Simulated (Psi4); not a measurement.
# BClF2 (chlorodifluoroborane): B3LYP/6-31G(d) (Cartesian functions)

Aim: the vertical singlet–triplet gap of BClF2 (chlorodifluoroborane) at B3LYP/6-31G* (Cartesian functions), from 2 runs. 

The results are computed with Psi4 1.11.

4 further runs of the same task are left out: 4 set aside as unsound or not needed.

### Step 1. The molecule

BClF2 has 4 atoms, charge 0, and is taken as a singlet. As SMILES, `FB(F)Cl`. The coordinates come from a PBE0-D4/def2-TZVP relaxation.

Bond lengths: F1–B2 1.310 Å, B2–F3 1.310 Å, B2–Cl4 1.740 Å. Angles: F1–B2–F3 119.0°, F1–B2–Cl4 120.5°, F3–B2–Cl4 120.5°.

### Step 2. A single-point energy at B3LYP/6-31G(d) (Cartesian functions)

The input, bclf2.xyz:

```xyz
4
BClF2
F     -0.173700    -1.254300    -0.546300
B     -0.067100    -0.041300    -0.062000
F     -1.011600     0.830100    -0.317700
Cl     1.307900     0.405300     0.905700
```

The input, bclf2_ase.py:

```python
import numpy as np
from ase.calculators.psi4 import Psi4
from ase.io import read

atoms = read('bclf2.xyz')
calc = Psi4(atoms=atoms, method='b3lyp', basis='6-31G*', memory='1600MB', num_threads=1, charge=0, multiplicity=1, label='calc', reference='rks')
calc.psi4.set_options({'puream': False, 'e_convergence': 1e-09, 'd_convergence': 1e-08, 'scf_type': 'pk', 'dft_radial_points': 99, 'dft_spherical_points': 590})
atoms.calc = calc

print(f'energy: {atoms.get_potential_energy():.6f} eV')
```

The run is started by

```console
$ python bclf2_ase.py
```

calc.dat, shortened:

```text
[...]
  Running in c1 symmetry.
[...]
  Nuclear repulsion =  142.136300753478139
[...]
  Multiplicity = 1
[...]
  Nalpha       = 20
  Nbeta        = 20
[...]
    Number of basis functions: 64
[...]
   @RKS iter   1:  -684.82493869102552   -2.34117e-01   6.96244e-03 DIIS/ADIIS
[...]
   @RKS iter  10:  -684.88938480883553   -1.15961e-11   6.48472e-09 DIIS
[...]
    Orbital Energies [Eh]
    ---------------------
    Doubly Occupied:
       1A   -101.564460     2A    -24.738642     3A    -24.738587
       4A     -9.483702     5A     -7.245172     6A     -7.239530
       7A     -7.237930     8A     -6.915031     9A     -1.260585
      10A     -1.232414    11A     -0.864090    12A     -0.595687
      13A     -0.556675    14A     -0.521990    15A     -0.513227
      16A     -0.452577    17A     -0.441286    18A     -0.421439
      19A     -0.358950    20A     -0.344652
[...]
  @RKS Final Energy:  -684.88938480883553
   => Energetics <=
    Nuclear Repulsion Energy =            142.1363007534781389
    One-Electron Energy =               -1229.8908418881385387
    Two-Electron Energy =                 445.8867376706825212
    DFT Exchange-Correlation Energy =     -43.0215813448575375
    Empirical Dispersion Energy =           0.0000000000000000
    VV10 Nonlocal Energy =                  0.0000000000000000
    Total Energy =                       -684.8893848088354162
[...]
 Multipole Moments:
 ------------------------------------------------------------------------------------
     Multipole            Electronic (a.u.)      Nuclear  (a.u.)        Total (a.u.)
 ------------------------------------------------------------------------------------
 L = 1.  Multiply by 2.5417464519 to convert [e a0] to [Debye]
 Dipole X            :         -1.0313859            0.9901965           -0.0411894
 Dipole Y            :         -0.3347129            0.3216348           -0.0130781
 Dipole Z            :         -0.7257047            0.6969061           -0.0287985
 Magnitude           :                                                    0.0519323
[...]
```

The script printed:

```text
energy: -18636.789434 eV
```

Run time: 8.7 s. Hardware: 1 thread of Intel Xeon Platinum 8259CL at 2.50GHz (Skylake/Cascade Lake), shared host; peak memory 0.61 GiB.

### Step 3. The triplet at the same level

The input, job.json:

```json
{
  "schema_name": "qcschema_input",
  "schema_version": 1,
  "molecule": {
    "schema_name": "qcschema_molecule",
    "schema_version": 2,
    "symbols": ["F", "B", "F", "Cl"],
    "geometry": [-0.32824543, -2.37028348, -1.03235738, -0.12680062, -0.07804569, -0.11716302, -1.91164695, 1.56866166, -0.60036599, 2.4715728, 0.765906, 1.71152495],
    "molecular_charge": 0,
    "molecular_multiplicity": 3,
    "fix_symmetry": "c1"
  },
  "driver": "energy",
  "model": {
    "method": "b3lyp",
    "basis": "6-31G*"
  },
  "keywords": {
    "reference": "uks",
    "puream": false,
    "e_convergence": 1e-09,
    "d_convergence": 1e-08,
    "scf_type": "pk",
    "dft_radial_points": 99,
    "dft_spherical_points": 590,
    "maxiter": 100,
    "scf_properties": ["DIPOLE", "MAYER_INDICES", "LOWDIN_CHARGES"]
  }
}
```

The run is started by

```console
$ psi4 --qcschema job.json -n 1 --memory 1600MB
```

stdout, shortened:

```text
[...]
  Running in c1 symmetry.
[...]
  Nuclear repulsion =  142.136300707000061
[...]
  Multiplicity = 3
[...]
  Nalpha       = 21
  Nbeta        = 19
[...]
    Number of basis functions: 64
[...]
   @UKS iter   1:  -684.46453832279394    1.26283e-01   8.30402e-03 ADIIS/DIIS
[...]
   @UKS iter  14:  -684.58639981603403   -1.36424e-12   2.48213e-09 DIIS
[...]
   @S^2 Observed:                2.004913435E+00
[...]
    Orbital Energies [Eh]
    ---------------------
    Alpha Occupied:
       1A   -101.660888     2A    -24.710875     3A    -24.710858
       4A     -9.575245     5A     -7.344292     6A     -7.331569
       7A     -7.326441     8A     -6.800418     9A     -1.230003
      10A     -1.204131    11A     -0.936070    12A     -0.573025
      13A     -0.529499    14A     -0.529116    15A     -0.490286
      16A     -0.454392    17A     -0.435487    18A     -0.429630
      19A     -0.416927    20A     -0.414408    21A     -0.054732
    Alpha Virtual:
      22A      0.061338    23A      0.196749    24A      0.204764
      25A      0.305727    26A      0.376875    27A      0.377417
[...]
  @UKS Final Energy:  -684.58639981603403
   => Energetics <=
    Nuclear Repulsion Energy =            142.1363007070000606
    One-Electron Energy =               -1229.2701515145090525
    Two-Electron Energy =                 445.5526393790438533
    DFT Exchange-Correlation Energy =     -43.0051883875689569
    Empirical Dispersion Energy =           0.0000000000000000
    VV10 Nonlocal Energy =                  0.0000000000000000
    Total Energy =                       -684.5863998160340316
[...]
 Multipole Moments:
 ------------------------------------------------------------------------------------
     Multipole            Electronic (a.u.)      Nuclear  (a.u.)        Total (a.u.)
 ------------------------------------------------------------------------------------
 L = 1.  Multiply by 2.5417464519 to convert [e a0] to [Debye]
 Dipole X            :         -0.1459738            0.9901965            0.8442227
 Dipole Y            :         -0.0473393            0.3216348            0.2742954
 Dipole Z            :         -0.1029517            0.6969061            0.5939544
 Magnitude           :                                                    1.0680505
[...]
```

The result, in JSON:

```text
{
 "driver": "energy",
 "model": {
  "method": "b3lyp",
  "basis": "6-31G*"
 },
 "success": true,
 "return_result": -684.586399816034,
 "properties": {
  "calcinfo_nbasis": 64,
  "calcinfo_nmo": 64,
  "calcinfo_nalpha": 21,
  "calcinfo_nbeta": 19,
  "calcinfo_natom": 4,
  "nuclear_repulsion_energy": 142.13630070700006,
  "return_energy": -684.586399816034,
  "scf_one_electron_energy": -1229.270151514509,
  "scf_two_electron_energy": 445.55263937904385,
  "scf_xc_energy": -43.00518838756896,
  "scf_dipole_moment": [0.8442227136452989, 0.2742954493736134, 0.5939543989355669],
  "scf_total_energy": -684.586399816034,
  "scf_iterations": 14
 }
}
```

Wall time 15 s (1 thread of Intel Xeon Platinum 8259CL at 2.50GHz (Skylake/Cascade Lake), shared host); peak memory 0.6 GiB.

### Step 4. Outcome

At B3LYP/6-31G* (Cartesian functions):

```
                                        quantity          value
                           singlet: total energy  -684.88938 Eh
                          singlet: dipole moment         0.13 D
                            singlet: HOMO energy       -9.38 eV
                            singlet: LUMO energy       -0.02 eV
                          singlet: HOMO–LUMO gap        9.36 eV
                           triplet: total energy  -684.58640 Eh
                          triplet: dipole moment         2.71 D
     triplet: HOMO energy (highest over α and β)       -1.49 eV
                                   triplet: ⟨S²⟩          2.005
vertical energy of the triplet above the singlet       8.245 eV
```

At this shape the triplet lies 8.24 eV (795 kJ/mol) above the singlet.
